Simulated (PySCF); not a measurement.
# C2H8B2O2: NMR shifts at several levels of theory, part 2 of 2

PySCF 2.14.0. Atoms count from 0. The steps go on from the part before.

### 8 Shielding tensors: OPBE/pcSseg-1

The job: settings as JSON, then the geometry in Å.

```
{"job": {"kind": "nmr", "xc": "OPBE", "basis": "pcSseg-1", "pop": false}, "charge": 0, "multiplicity": 1}
C     -2.284210    -0.277580     0.662967
B     -1.194777     0.842475     0.790345
O      0.019969     0.718827     0.236795
B      1.211485     0.402570    -0.295526
O      2.099910    -0.276907     0.460424
C      3.377026    -0.618382    -0.004782
H     -1.985091    -1.123950     0.027824
H     -2.519507    -0.660483     1.671905
H     -3.228893     0.146618     0.283430
H     -1.417830     1.869426     1.402908
H      1.470474     0.738585    -1.431136
H      3.544674    -0.279342    -1.040824
H      3.504330    -1.711615     0.033635
H      4.141651    -0.161732     0.643220
```

With the program's defaults for keys left out, this is: GIAO OPBE/pcSseg-1 NMR shielding, non-relativistic, gas phase.

The program printed:

```text
coarse grid: 11480 points
cycle   1  E = -280.9036476899  dE =  4.724e-01  |g| = 8.721e-01  |ddm| = 3.095e+00
cycle   2  E = -280.4687180872  dE =  4.349e-01  |g| = 1.696e+00  |ddm| = 2.180e+00
cycle   3  E = -281.0490934799  dE = -5.804e-01  |g| = 2.051e-01  |ddm| = 1.614e+00
cycle   4  E = -281.0573255651  dE = -8.232e-03  |g| = 8.384e-02  |ddm| = 1.886e-01
cycle   5  E = -281.0586473373  dE = -1.322e-03  |g| = 3.435e-02  |ddm| = 7.121e-02
cycle   6  E = -281.0588601719  dE = -2.128e-04  |g| = 1.080e-02  |ddm| = 2.812e-02
cycle   7  E = -281.0588830293  dE = -2.286e-05  |g| = 1.800e-03  |ddm| = 7.924e-03
cycle   8  E = -281.0588838588  dE = -8.295e-07  |g| = 4.217e-04  |ddm| = 2.264e-03
final grid: 110224 points
cycle   9  E = -281.1145739571  dE = -2.197e-05  |g| = 3.428e-02  |ddm| = 5.051e-02
cycle  10  E = -281.1139850985  dE =  5.889e-04  |g| = 6.669e-02  |ddm| = 5.626e-02
cycle  11  E = -281.1147832418  dE = -7.981e-04  |g| = 3.668e-03  |ddm| = 4.063e-02
cycle  12  E = -281.1147871157  dE = -3.874e-06  |g| = 8.186e-04  |ddm| = 4.617e-03
cycle  13  E = -281.1147872236  dE = -1.079e-07  |g| = 3.520e-04  |ddm| = 7.045e-04
cycle  14  E = -281.1147872452  dE = -2.159e-08  |g| = 7.637e-05  |ddm| = 2.491e-04
cycle  15  E = -281.1147872465  dE = -1.295e-09  |g| = 2.236e-05  |ddm| = 7.218e-05
cycle  16  E = -281.1147872466  dE = -1.219e-10  |g| = 3.107e-06  |ddm| = 2.039e-05
converged SCF energy = -281.1147872466

GIAO shielding tensors (ppm)
atom      isotropic    diamagn.    paramagn.     s11        s22        s33       span
  0 C      174.292     254.582     -80.291    156.178    174.107    192.590     36.412
  1 B       58.498     195.703    -137.204      5.247     67.730    102.519     97.272
  2 O       65.282     392.667    -327.386     -6.247     52.682    149.410    155.658
  3 B       81.239     202.046    -120.808     64.275     88.981     90.459     26.183
  4 O      198.604     397.943    -199.339     16.325    260.293    319.194    302.869
  5 C      129.610     240.169    -110.558    102.488    104.039    182.304     79.816
  6 H       30.883      33.233      -2.350     27.415     29.798     35.437      8.022
  7 H       30.509      29.641       0.867     27.537     28.356     35.633      8.095
  8 H       30.421      29.121       1.300     27.529     28.101     35.635      8.106
  9 H       25.700      29.264      -3.564     24.250     24.805     28.046      3.795
 10 H       26.695      32.043      -5.349     24.792     26.548     28.743      3.951
 11 H       27.299      27.107       0.193     24.542     25.746     31.610      7.068
 12 H       27.430      27.188       0.242     23.678     25.529     33.084      9.406
 13 H       27.416      25.773       1.643     23.676     25.422     33.151      9.475
```

Wall time 12 s (1 thread of Intel Xeon 6975P-C, shared host); peak memory 0.74 GiB.

This run: δ C5 55.5, C0 10.8, B1 41.8, B3 19.1, H9 5.53, H10 4.53 ppm.

### 9 Shielding tensors: KT2/pcSseg-1

The job, as its differences from that of step 8:

```diff
@@ -1,2 +1,2 @@
-{"job": {"kind": "nmr", "xc": "OPBE", "basis": "pcSseg-1", "pop": false}, "charge": 0, "multiplicity": 1}
+{"job": {"kind": "nmr", "xc": "KT2", "basis": "pcSseg-1", "pop": false}, "charge": 0, "multiplicity": 1}
 C     -2.284210    -0.277580     0.662967
```

Method: GIAO KT2/pcSseg-1 NMR shielding, non-relativistic, gas phase.

The program printed:

```text
coarse grid: 11480 points
cycle   1  E = -285.5240336968  dE =  5.592e-01  |g| = 1.017e+00  |ddm| = 3.054e+00
cycle   2  E = -284.8458254459  dE =  6.782e-01  |g| = 2.058e+00  |ddm| = 2.570e+00
cycle   3  E = -285.7119686459  dE = -8.661e-01  |g| = 2.330e-01  |ddm| = 2.037e+00
cycle   4  E = -285.7220103962  dE = -1.004e-02  |g| = 1.184e-01  |ddm| = 2.384e-01
cycle   5  E = -285.7247194358  dE = -2.709e-03  |g| = 4.555e-02  |ddm| = 9.952e-02
cycle   6  E = -285.7251004042  dE = -3.810e-04  |g| = 1.245e-02  |ddm| = 3.690e-02
cycle   7  E = -285.7251328509  dE = -3.245e-05  |g| = 1.697e-03  |ddm| = 9.469e-03
cycle   8  E = -285.7251335606  dE = -7.097e-07  |g| = 3.991e-04  |ddm| = 2.193e-03
final grid: 110224 points
cycle   9  E = -285.7983215679  dE = -1.831e-04  |g| = 1.152e-02  |ddm| = 3.606e-02
cycle  10  E = -285.7982776925  dE =  4.388e-05  |g| = 1.845e-02  |ddm| = 2.436e-02
cycle  11  E = -285.7983491322  dE = -7.144e-05  |g| = 2.839e-03  |ddm| = 1.582e-02
cycle  12  E = -285.7983507219  dE = -1.590e-06  |g| = 5.239e-04  |ddm| = 1.973e-03
cycle  13  E = -285.7983507812  dE = -5.923e-08  |g| = 1.698e-04  |ddm| = 4.504e-04
cycle  14  E = -285.7983507862  dE = -5.040e-09  |g| = 8.304e-05  |ddm| = 1.749e-04
cycle  15  E = -285.7983507874  dE = -1.249e-09  |g| = 2.170e-05  |ddm| = 6.573e-05
cycle  16  E = -285.7983507876  dE = -1.110e-10  |g| = 2.985e-06  |ddm| = 2.005e-05
converged SCF energy = -285.7983507876

GIAO shielding tensors (ppm)
atom      isotropic    diamagn.    paramagn.     s11        s22        s33       span
  0 C      172.270     254.970     -82.701    153.742    170.511    192.556     38.814
  1 B       57.733     195.788    -138.056      4.203     69.235     99.761     95.558
  2 O       60.621     394.054    -333.433     -7.574     44.323    145.115    152.689
  3 B       81.059     201.856    -120.797     64.741     88.213     90.222     25.481
  4 O      195.352     399.853    -204.501      7.769    264.002    314.286    306.517
  5 C      126.941     240.618    -113.677     98.498    101.207    181.117     82.619
  6 H       30.967      33.394      -2.428     27.534     29.822     35.544      8.010
  7 H       30.534      29.637       0.898     27.561     28.439     35.603      8.042
  8 H       30.456      29.086       1.370     27.586     28.138     35.643      8.057
  9 H       25.783      29.330      -3.546     24.154     24.939     28.257      4.102
 10 H       26.666      31.936      -5.270     24.723     26.514     28.762      4.039
 11 H       27.243      27.312      -0.069     24.569     25.567     31.593      7.024
 12 H       27.366      27.336       0.030     23.586     25.456     33.058      9.472
 13 H       27.352      25.867       1.485     23.585     25.345     33.127      9.542
```

Wall time 12 s (1 thread of Intel Xeon 6975P-C, shared host); peak memory 0.74 GiB.

In short: δ C5 56.3, C0 11.0, B1 42.2, B3 18.8, H9 5.40, H10 4.51 ppm.

### 10 Shielding tensors: KT3/pcSseg-1

The job, as its differences from that of step 9:

```diff
@@ -1,2 +1,2 @@
-{"job": {"kind": "nmr", "xc": "KT2", "basis": "pcSseg-1", "pop": false}, "charge": 0, "multiplicity": 1}
+{"job": {"kind": "nmr", "xc": "KT3", "basis": "pcSseg-1", "pop": false}, "charge": 0, "multiplicity": 1}
 C     -2.284210    -0.277580     0.662967
```

Method: GIAO KT3/pcSseg-1 NMR shielding, non-relativistic, gas phase.

The program printed:

```text
coarse grid: 11480 points
cycle   1  E = -285.1923210497  dE =  5.339e-01  |g| = 1.014e+00  |ddm| = 3.077e+00
cycle   2  E = -284.5355015965  dE =  6.568e-01  |g| = 2.025e+00  |ddm| = 2.679e+00
cycle   3  E = -285.3814128581  dE = -8.459e-01  |g| = 2.320e-01  |ddm| = 2.118e+00
cycle   4  E = -285.3913421349  dE = -9.929e-03  |g| = 1.173e-01  |ddm| = 2.413e-01
cycle   5  E = -285.3940738759  dE = -2.732e-03  |g| = 4.301e-02  |ddm| = 9.993e-02
cycle   6  E = -285.3944114046  dE = -3.375e-04  |g| = 1.284e-02  |ddm| = 3.617e-02
cycle   7  E = -285.3944457600  dE = -3.436e-05  |g| = 1.631e-03  |ddm| = 9.657e-03
cycle   8  E = -285.3944464162  dE = -6.563e-07  |g| = 3.879e-04  |ddm| = 2.140e-03
final grid: 110224 points
cycle   9  E = -285.4625034644  dE = -1.352e-04  |g| = 2.065e-02  |ddm| = 4.023e-02
cycle  10  E = -285.4622788939  dE =  2.246e-04  |g| = 4.062e-02  |ddm| = 3.754e-02
cycle  11  E = -285.4625762388  dE = -2.973e-04  |g| = 1.335e-03  |ddm| = 2.712e-02
cycle  12  E = -285.4625766454  dE = -4.066e-07  |g| = 5.476e-04  |ddm| = 1.649e-03
cycle  13  E = -285.4625767040  dE = -5.860e-08  |g| = 2.183e-04  |ddm| = 5.059e-04
cycle  14  E = -285.4625767126  dE = -8.601e-09  |g| = 5.819e-05  |ddm| = 1.712e-04
cycle  15  E = -285.4625767133  dE = -7.234e-10  |g| = 1.206e-05  |ddm| = 5.123e-05
converged SCF energy = -285.4625767133

GIAO shielding tensors (ppm)
atom      isotropic    diamagn.    paramagn.     s11        s22        s33       span
  0 C      171.823     253.490     -81.667    154.942    169.629    190.897     35.955
  1 B       59.688     196.088    -136.401      8.830     70.264     99.970     91.140
  2 O       71.121     394.483    -323.362      5.972     55.376    152.016    146.045
  3 B       81.929     201.774    -119.844     65.909     89.089     90.790     24.881
  4 O      197.240     399.571    -202.331     19.316    260.837    311.566    292.250
  5 C      126.873     239.505    -112.632     99.224    101.758    179.637     80.413
  6 H       31.075      33.451      -2.376     27.697     29.973     35.555      7.858
  7 H       30.657      29.651       1.006     27.753     28.610     35.608      7.855
  8 H       30.582      29.092       1.491     27.768     28.320     35.659      7.891
  9 H       26.061      29.495      -3.435     24.457     25.306     28.419      3.962
 10 H       26.948      32.261      -5.314     24.974     26.832     29.036      4.062
 11 H       27.421      27.340       0.081     24.766     25.785     31.712      6.946
 12 H       27.550      27.420       0.130     23.830     25.668     33.152      9.322
 13 H       27.536      25.870       1.666     23.828     25.564     33.216      9.387
```

It took 11 s on 1 thread of Intel Xeon 6975P-C, shared host; peak memory 0.74 GiB.

In short: δ C5 55.4, C0 10.5, B1 40.8, B3 18.6, H9 5.26, H10 4.37 ppm.

### 11 Nuclear shieldings: B97-D/pcSseg-1

The job, as its differences from that of step 10:

```diff
@@ -1,2 +1,2 @@
-{"job": {"kind": "nmr", "xc": "KT3", "basis": "pcSseg-1", "pop": false}, "charge": 0, "multiplicity": 1}
+{"job": {"kind": "nmr", "xc": "B97-D", "basis": "pcSseg-1", "pop": false}, "charge": 0, "multiplicity": 1}
 C     -2.284210    -0.277580     0.662967
```

Method: GIAO B97-D/pcSseg-1 NMR shielding, non-relativistic, gas phase.

The program printed:

```text
coarse grid: 11480 points
cycle   1  E = -280.8285695747  dE =  5.019e-01  |g| = 1.016e+00  |ddm| = 3.078e+00
cycle   2  E = -280.1765276328  dE =  6.520e-01  |g| = 2.046e+00  |ddm| = 2.507e+00
cycle   3  E = -281.0133782734  dE = -8.369e-01  |g| = 2.350e-01  |ddm| = 1.970e+00
cycle   4  E = -281.0234950662  dE = -1.012e-02  |g| = 1.142e-01  |ddm| = 2.295e-01
cycle   5  E = -281.0260318570  dE = -2.537e-03  |g| = 4.262e-02  |ddm| = 9.390e-02
cycle   6  E = -281.0263481362  dE = -3.163e-04  |g| = 1.367e-02  |ddm| = 3.471e-02
cycle   7  E = -281.0263856142  dE = -3.748e-05  |g| = 1.734e-03  |ddm| = 9.720e-03
cycle   8  E = -281.0263863282  dE = -7.140e-07  |g| = 3.944e-04  |ddm| = 2.108e-03
final grid: 110224 points
cycle   9  E = -281.0898872943  dE = -9.255e-05  |g| = 7.414e-03  |ddm| = 2.771e-02
cycle  10  E = -281.0898684574  dE =  1.884e-05  |g| = 1.219e-02  |ddm| = 1.320e-02
cycle  11  E = -281.0898988380  dE = -3.038e-05  |g| = 1.563e-03  |ddm| = 8.832e-03
cycle  12  E = -281.0898993219  dE = -4.839e-07  |g| = 2.989e-04  |ddm| = 1.293e-03
cycle  13  E = -281.0898993411  dE = -1.917e-08  |g| = 6.728e-05  |ddm| = 2.822e-04
cycle  14  E = -281.0898993421  dE = -1.012e-09  |g| = 3.810e-05  |ddm| = 9.050e-05
cycle  15  E = -281.0898993424  dE = -2.647e-10  |g| = 1.499e-05  |ddm| = 3.294e-05
converged SCF energy = -281.0898993424

GIAO shielding tensors (ppm)
atom      isotropic    diamagn.    paramagn.     s11        s22        s33       span
  0 C      168.754     253.111     -84.357    151.366    167.296    187.601     36.234
  1 B       56.028     194.607    -138.580      3.333     66.362     98.388     95.055
  2 O       68.197     393.479    -325.281      0.178     54.139    150.275    150.096
  3 B       78.876     200.640    -121.764     62.742     86.598     87.288     24.545
  4 O      197.832     399.563    -201.732     17.179    260.392    315.923    298.744
  5 C      122.282     239.115    -116.833     94.800     95.927    176.117     81.317
  6 H       31.166      33.354      -2.187     27.832     30.181     35.486      7.654
  7 H       30.738      29.639       1.099     27.879     28.729     35.607      7.729
  8 H       30.665      29.103       1.563     27.877     28.460     35.659      7.782
  9 H       26.079      29.682      -3.604     24.581     25.327     28.328      3.747
 10 H       26.982      32.368      -5.386     25.064     26.915     28.967      3.904
 11 H       27.447      27.370       0.077     24.767     25.840     31.733      6.966
 12 H       27.565      27.347       0.218     23.858     25.690     33.148      9.289
 13 H       27.552      25.890       1.662     23.857     25.586     33.212      9.355
```

It took 11 s on 1 thread of Intel Xeon 6975P-C, shared host; peak memory 0.74 GiB.

Key values: δ C5 56.9, C0 10.4, B1 42.2, B3 19.3, H9 5.33, H10 4.43 ppm.

### 12 Nuclear shieldings: B3LYP/pcSseg-1

The job, as its differences from that of step 11:

```diff
@@ -1,2 +1,2 @@
-{"job": {"kind": "nmr", "xc": "B97-D", "basis": "pcSseg-1", "pop": false}, "charge": 0, "multiplicity": 1}
+{"job": {"kind": "nmr", "xc": "B3LYP", "basis": "pcSseg-1", "pop": false}, "charge": 0, "multiplicity": 1}
 C     -2.284210    -0.277580     0.662967
```

With the program's defaults for keys left out, this is: GIAO B3LYP/pcSseg-1 NMR shielding, non-relativistic, gas phase.

The program printed:

```text
coarse grid: 11480 points
cycle   1  E = -281.0802956485  dE =  5.730e-01  |g| = 9.142e-01  |ddm| = 3.016e+00
cycle   2  E = -280.8153551465  dE =  2.649e-01  |g| = 1.500e+00  |ddm| = 1.689e+00
cycle   3  E = -281.2294467523  dE = -4.141e-01  |g| = 1.321e-01  |ddm| = 1.183e+00
cycle   4  E = -281.2324608024  dE = -3.014e-03  |g| = 5.878e-02  |ddm| = 1.133e-01
cycle   5  E = -281.2331686434  dE = -7.078e-04  |g| = 1.797e-02  |ddm| = 4.249e-02
cycle   6  E = -281.2332210110  dE = -5.237e-05  |g| = 5.459e-03  |ddm| = 1.329e-02
cycle   7  E = -281.2332265933  dE = -5.582e-06  |g| = 4.833e-04  |ddm| = 3.423e-03
final grid: 110224 points
cycle   8  E = -281.2965428973  dE = -3.798e-05  |g| = 5.867e-03  |ddm| = 1.575e-02
cycle   9  E = -281.2965380386  dE =  4.859e-06  |g| = 7.571e-03  |ddm| = 8.545e-03
cycle  10  E = -281.2965508257  dE = -1.279e-05  |g| = 7.764e-04  |ddm| = 4.816e-03
cycle  11  E = -281.2965509359  dE = -1.102e-07  |g| = 1.427e-04  |ddm| = 6.257e-04
cycle  12  E = -281.2965509390  dE = -3.169e-09  |g| = 4.354e-05  |ddm| = 9.424e-05
cycle  13  E = -281.2965509395  dE = -4.184e-10  |g| = 1.640e-05  |ddm| = 4.480e-05
converged SCF energy = -281.2965509395

GIAO shielding tensors (ppm)
atom      isotropic    diamagn.    paramagn.     s11        s22        s33       span
  0 C      168.392     252.862     -84.470    149.995    166.923    188.259     38.264
  1 B       51.544     193.522    -141.978     -5.292     61.709     98.214    103.507
  2 O       63.933     394.017    -330.084     -8.241     49.626    150.414    158.655
  3 B       75.788     199.630    -123.842     58.632     82.931     85.802     27.170
  4 O      199.989     399.665    -199.675     12.330    267.325    320.312    307.982
  5 C      122.724     238.285    -115.561     95.214     95.998    176.958     81.745
  6 H       31.141      33.235      -2.093     27.673     30.172     35.580      7.907
  7 H       30.729      29.596       1.133     27.746     28.693     35.749      8.002
  8 H       30.653      29.080       1.573     27.749     28.404     35.805      8.056
  9 H       26.080      29.583      -3.502     24.548     25.411     28.282      3.734
 10 H       26.994      32.205      -5.211     24.984     27.008     28.989      4.004
 11 H       27.490      27.223       0.267     24.735     25.966     31.769      7.034
 12 H       27.571      27.206       0.366     23.779     25.718     33.217      9.438
 13 H       27.559      25.866       1.693     23.781     25.609     33.288      9.507
```

It took 7.4 s on 1 thread of Intel Xeon 6975P-C, shared host; peak memory 0.76 GiB.

This run: δ C5 56.5, C0 10.8, B1 46.3, B3 22.0, H9 5.30, H10 4.39 ppm.

### 13 Run by run: NMR shifts

Shifts (ppm) of some atoms, chosen among heavy atoms and hydrogens apart, with basis size and wall time:

| run | C5 | H9 | H10 | B1 | B3 | O2 | O4 | functions | time |
| --- | --- | --- | --- | --- | --- | --- | --- | --- | --- |
| HF/pcSseg-1 | 50.5 | 4.93 | 4.02 | 46.0 | 25.2 | 210.0 | 88.2 | 142 | 3.4 s |
| LDA/pcSseg-1 | 58.5 | 5.72 | 4.72 | 49.0 | 21.7 | 309.7 | 154.3 | 142 | 9.1 s |
| PBE/pcSseg-1 | 57.5 | 5.55 | 4.59 | 44.9 | 20.0 | 287.4 | 145.1 | 142 | 12 s |
| BLYP/pcSseg-1 | 58.0 | 5.41 | 4.50 | 45.0 | 20.1 | 285.9 | 147.2 | 142 | 11 s |
| BP86/pcSseg-1 | 57.9 | 5.52 | 4.58 | 44.4 | 19.9 | 281.5 | 140.9 | 142 | 11 s |
| OPBE/pcSseg-1 | 55.5 | 5.53 | 4.53 | 41.8 | 19.1 | 266.8 | 133.4 | 142 | 12 s |
| KT2/pcSseg-1 | 56.3 | 5.40 | 4.51 | 42.2 | 18.8 | 270.0 | 135.3 | 142 | 12 s |
| KT3/pcSseg-1 | 55.4 | 5.26 | 4.37 | 40.8 | 18.6 | 257.9 | 131.8 | 142 | 11 s |
| B97-D/pcSseg-1 | 56.9 | 5.33 | 4.43 | 42.2 | 19.3 | 262.2 | 132.5 | 142 | 11 s |
| B3LYP/pcSseg-1 | 56.5 | 5.30 | 4.39 | 46.3 | 22.0 | 270.1 | 134.0 | 142 | 7.4 s |

### 14 Results

This closing draws on all 2 parts.

| quantity | value |
| --- | --- |
| point group | C1 |
| rotational constants (main isotopes) | 12.95, 1.39, 1.34 GHz |
| ¹³C shifts against TMS (HF/pcSseg-1) | 50.5, 10.6 ppm |
| ¹H shifts against TMS (HF/pcSseg-1, means over atoms taken as alike) | 4.93, 4.02, 3.62, 0.53 ppm |
| ¹¹B shifts against BF3·OEt2 (HF/pcSseg-1) | 46.0, 25.2 ppm |
| ¹⁷O shifts against H2O (HF/pcSseg-1) | 210.0, 88.2 ppm |
| range of the shift of O2 | 210.0 to 309.7 ppm |

Single values in the summary come from the first sound run of each kind (HF/pcSseg-1), which need not be the best level. The start of the PBE0/def2-SVP relaxation was shaken at random by about 0.01 Å, so part of the energy gained, and of the first lengths quoted, undoes that. The optimisation took 7 steps and gained 0.172 eV; among the close pairs (by a distance rule), B1–O2 changed most, from 1.294 to 1.341 Å. No frequency check was run at this level, so the end point may be a saddle. C5 (methyl carbon bonded to O) lies farthest downfield among carbon, at 50.5 ppm; deshielded by the electronegative neighbour. At HF/pcSseg-1: The largest span, 271 ppm, is at O4, where the paramagnetic term is -155 ppm. Across the 10 runs the shift of O2 moves most, between 210.0 (HF/pcSseg-1) and 309.7 ppm (LDA/pcSseg-1).
